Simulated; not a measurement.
**TaGe (octet): inputs that go wrong**

2 inputs are run for TaGe (octet) as typed; the log has to tell whether the result can be used and what must change.

Method: the settings change from run to run; program: unnamed code, Gaussian basis.

21 further runs of the same task are left out: 4 for a known fault of the program, 5 that didn't finish, 12 set aside as unsound or not needed. Runs told in other sessions of the task aren't counted.

### Step 1. The system

The geometry is a PBE0/def2-TZVP stationary point (not a proven minimum) of the parent state, kept for this charge and spin. No spin-orbit coupling is included. Elements past krypton take def2 core potentials. The filled d shell of Ge may be among the frozen orbitals whatever the setting's name suggests.

2 atoms, charge 0, spin multiplicity 8.

Atoms are counted from 1 here; the program's logs count them from 0.

Bond lengths: Ta1–Ge2 2.504 Å.

### Step 2. Try 1

Contents of in.yaml:

```yaml
crystal:
  periodic: [false, false, false]
  atoms:
    - {symbol: Ta, position_ang: [0.000000, 0.000000, 0.000000]}
    - {symbol: Ge, position_ang: [0.000000, 0.000000, 2.504400]}
basis:
  gaussian: {orbitals: def2-mTZVP}
magnetization: {spin_polarized: false, initial_magnetization: 7}
correlation: {method: sc_nevpt2, electrons: outside_noble_gas, active_space: {window: {electrons: 9, orbitals: 9}, states: [{multiplicity: 8, weights: [1, 1]}], root: 2}}
```

Started as:

```
$ dft run in.yaml --threads 1 --pin off --events-out ev --progress --plain --max-ram 2393MiB
```

Log:

```text
Error: the active space averages no state 2, counted from zero
```

Wall time 0.03 s (1 thread of Intel Xeon 6975P-C, shared host).

**Diagnosis.** The run was refused. The root asked for lies beyond the states averaged. Fix: average more states or name a lower root.

### Step 3. Try 2

Contents of in.yaml:

```yaml
crystal:
  periodic: [false, false, false]
  atoms:
    - {symbol: Ta, position_ang: [0.000000, 0.000000, 0.000000]}
    - {symbol: Ge, position_ang: [0.000000, 0.000000, 2.504400]}
basis:
  gaussian: {orbitals: def2-SVP}
magnetization: {spin_polarized: false, initial_magnetization: 7}
hamiltonian: {xc: pbe}
correlation: {active_space: {window: {electrons: 9, orbitals: 9}}}
accuracy: high
```

The command is unchanged.

Log:

```text
Error: invalid value for `correlation.active_space`: it starts from restricted Hartree–Fock orbitals; set hamiltonian.xc: hf without magnetization.spin_polarized
```

It took 0.03 s on 1 thread of Intel Xeon 6975P-C, shared host.

**Diagnosis.** The run was refused. An active space is asked on a functional's orbitals. Cure: start from Hartree-Fock.

### Step 4. How the runs ended

| try | level | ended | cause | time |
| --- | --- | --- | --- | --- |
| 1 | NEVPT2(9,9)/def2-mTZVP | refused | the root asked for lies beyond the states averaged | 0.03 s |
| 2 | CASSCF(9,9)/def2-SVP | refused | an active space is asked on a functional's orbitals | 0.03 s |

2 refused.
